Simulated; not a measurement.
# AlFH2Se: rigid scan of one bond angle, by script

The task is a rigid scan of one bond angle, for AlFH2Se. SMILES: [F][AlH][SeH].

Program: the Python package of the program. Level of theory: r2SCAN+D4/def2-SVP. These are calculated values, not measurements.

## 1. Starting point

Bond lengths: F1–Al2 1.764 Å, Al2–Se3 2.389 Å, Al2–H4 1.599 Å, Se3–H5 1.517 Å. Angles: F1–Al2–Se3 120.5°, F1–Al2–H4 121.7°, Se3–Al2–H4 117.7°, Al2–Se3–H5 91.8°.

No structure file is read: the coordinates are typed or built in the script.

## 2. The script

The input, bend_alfh2se.py:

```python
'''Energy of AlFH2Se against one bond angle.'''

import dft as az
from ase import Atoms


def main() -> None:
    atoms = Atoms(['F', 'Al', 'Se', 'H', 'H'], positions=[
        (-1.5598, -0.4048, 1.4411),
        (-0.2164, -0.5945, 0.314),
        (1.286, 1.2173, -0.0978),
        (0.0767, -1.9854, -0.4181),
        (0.4634, 1.6938, -1.2806),
    ])

    # relax first, so that the scan starts from a minimum
    first = (
        az.Crystal.molecule_from_ase(atoms).calculation()
        .basis(gaussian='def2-SVP')
        .functional('r2SCAN', dispersion='d4')
        .scf(lower_state_search='light')
        .relax(force_tolerance=0.02, max_steps=80)
    )
    atoms.positions = first.run(threads=1).report['positions_ang']

    rows = []
    for angle in [85, 95, 105, 115, 125, 140, 160]:
        bent = atoms.copy()
        bent.set_angle(1, 2, 4, angle, indices=[4])
        calc = (
            az.Crystal.molecule_from_ase(bent).calculation()
            .basis(gaussian='def2-SVP')
            .functional('r2SCAN', dispersion='d4')
            .scf(lower_state_search='light')
        )
        rows.append((angle, calc.run(threads=1).report['free_energy_ev']))
    floor = min(e for _, e in rows)
    for angle, e in rows:
        print(f'angle Al1-Se2-H4 = {angle:3d} deg   {1000 * (e - floor):9.1f} meV')


if __name__ == '__main__':
    main()
```

## 3. What the engine is handed

The engine receives this input (first run):

```yaml
crystal:
  periodic: [false, false, false]
  atoms:
    - { symbol: F, position_ang: [-1.5598, -0.4048, 1.4411] }
    - { symbol: Al, position_ang: [-0.2164, -0.5945, 0.314] }
    - { symbol: Se, position_ang: [1.286, 1.2173, -0.0978] }
    - { symbol: H, position_ang: [0.0767, -1.9854, -0.4181] }
    - { symbol: H, position_ang: [0.4634, 1.6938, -1.2806] }
basis:
  gaussian:
    orbitals: def2-SVP
hamiltonian:
  xc: r2scan
  dispersion: d4
scf:
  lower_state_search: light
relax:
  f_tol: 0.02
  max_steps: 80
```

## 4. The run

Started as:

```
python bend_alfh2se.py
```

The program printed:

```text
angle Al1-Se2-H4 =  85 deg         3.2 meV
angle Al1-Se2-H4 =  95 deg         0.0 meV
angle Al1-Se2-H4 = 105 deg        75.9 meV
angle Al1-Se2-H4 = 115 deg       225.2 meV
angle Al1-Se2-H4 = 125 deg       436.6 meV
angle Al1-Se2-H4 = 140 deg       829.7 meV
angle Al1-Se2-H4 = 160 deg      1343.1 meV
```

Run time: 89 s. Hardware: 1 thread of Arm Neoverse V1, shared host; peak memory 0.22 GiB.

## 5. Path of the relaxation of run 0

The steps of the relaxation:

| step | E - E(step 1) (eV) | largest force component (eV/Å) |
| --- | --- | --- |
| 1 | 0.0000 | 1.8127 |
| 2 | -0.1692 | 0.9781 |
| 3 | -0.2052 | 0.1815 |
| 4 | -0.2082 | 0.0309 |
| 5 | -0.2086 | 0.0148 |
| 6 | -0.2114 | 0.1177 |
| 7 | -0.2203 | 0.2581 |
| 8 | -0.2415 | 0.6302 |
| 9 | -0.2691 | 1.3129 |
| 10 | -0.4024 | 0.3675 |
| 11 | -0.4499 | 0.1922 |
| 12 | -0.4549 | 0.0698 |
| 13 | -0.4559 | 0.0232 |
| 14 | -0.4559 | 0.0017 |

Step 1 is the start.

Before: Bond lengths: F1–Al2 1.764 Å, Al2–Se3 2.389 Å, Al2–H4 1.599 Å, Se3–H5 1.517 Å. Angles: F1–Al2–Se3 120.5°, F1–Al2–H4 121.7°, Se3–Al2–H4 117.7°, Al2–Se3–H5 91.8°.

After: Bond lengths: F1–Al2 1.665 Å, Al2–Se3 2.303 Å, Al2–H4 1.574 Å, Se3–H5 1.473 Å. Angles: F1–Al2–Se3 116.4°, F1–Al2–H4 119.3°, Se3–Al2–H4 124.4°, Al2–Se3–H5 90.4°.

Run 0 is this relaxation; the runs after it count from 1.

## 6. Run by run

From the records of these 7 runs:

```csv
run,energy from run 2 (eV),SCF cycles,CPU time (s)
1,0.0032,16,3.7
2,0.0000,16,3.7
3,0.0759,16,3.7
4,0.2252,16,3.7
5,0.4366,16,3.7
6,0.8297,14,3.3
7,1.3431,15,3.4
```

## 7. Summary of results

```
                     quantity                    value
                runs compared                        7
angle Al1-Se2-H4 (as printed)  160 deg      1343.1 meV
```

In words: All 7 runs converged, in 14 to 16 cycles. Run 0: After 13 moves the largest shift is 0.884 Å, of atom 5 (H). So large a move can change the bonding: the results belong to the relaxed structure. The scan is rigid, and the energies are electronic, in a modest basis. The zero is the lowest point of the grid, which needn't be the minimum.
